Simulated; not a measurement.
CH₈B₂Si, SMILES BBC[SiH3], vertical energies of changing the electron count

Computed with the Python package of the program (0.2.0).

Run as a notebook:

**Cell 1**
```python
import dft as az
```

**Cell 2**
```python
def energy_of(molecule, charge=0, unpaired=0):
    calc = (
        molecule.calculation()
        .basis(gaussian='def2-SVPD')
        .functional('r2scan0')
    )
    if charge:
        calc = calc.charge(charge)
    if unpaired:
        calc = calc.spin('collinear', total=unpaired)
    return calc.run(threads=1).report['free_energy_ev']
```

**Cell 3**
```python
GEOMETRY = '''
B    -1.78670    1.41940    0.71090
B    -0.49920    0.83880   -0.05410
C    -0.02320   -0.62290    0.29130
Si    1.60520   -1.05230   -0.69320
H    -2.20690    2.54510    0.41460
H    -2.41650    0.83720    1.50040
H     0.09570    1.50720   -0.84920
H    -0.75420   -1.33990    0.07280
H     0.26140   -0.65890    1.42770
H     2.60950   -0.10540   -0.36630
H     1.96010   -2.42020   -0.31360
H     1.23190   -1.00320   -2.10740
'''

system = az.Crystal.molecule()
for line in GEOMETRY.strip().splitlines():
    symbol, *xyz = line.split()
    system = system.atom(symbol, [float(v) for v in xyz])
```

**Cell 4**
```python
# total-energy differences at one geometry
parent = energy_of(system, 0, 0)
cation = energy_of(system, 1, 1)
print(f'E(N)   = {parent:.5f} eV')
print(f'E(N-1) = {cation:.5f} eV  (1 unpaired)')
print(f'vertical ionisation energy {cation - parent:.3f} eV')
anion = energy_of(system, -1, 1)
print(f'E(N+1) = {anion:.5f} eV  (1 unpaired)')
print(f'vertical electron affinity {parent - anion:.3f} eV' + ('' if anion < parent else ' (unbound in this basis)'))
print(f'fundamental gap IP - EA = {cation + anion - 2 * parent:.3f} eV')
```
Output:
```text
E(N)   = -10387.95263 eV
E(N-1) = -10378.46822 eV  (1 unpaired)
vertical ionisation energy 9.484 eV
E(N+1) = -10389.64562 eV  (1 unpaired)
vertical electron affinity 1.693 eV
fundamental gap IP - EA = 7.791 eV
```

At this unrelaxed geometry removing an electron costs 9.48 eV and adding one releases 1.69 eV.

Caveats:
- Total energies depend on the basis set; only differences at equal settings carry meaning.
- The geometry is a force-field or estimated start, not a minimum of this method, and the basis set is short of its limit. All parts are taken at fixed geometry, without zero-point energy. At an unrelaxed start these energies can be a whole eV from those at the minimum, and a small affinity can change sign.
- Wall time of the script: 48 s on 1 thread of Arm Neoverse V1, on a shared host, peak memory 0.49 GiB.
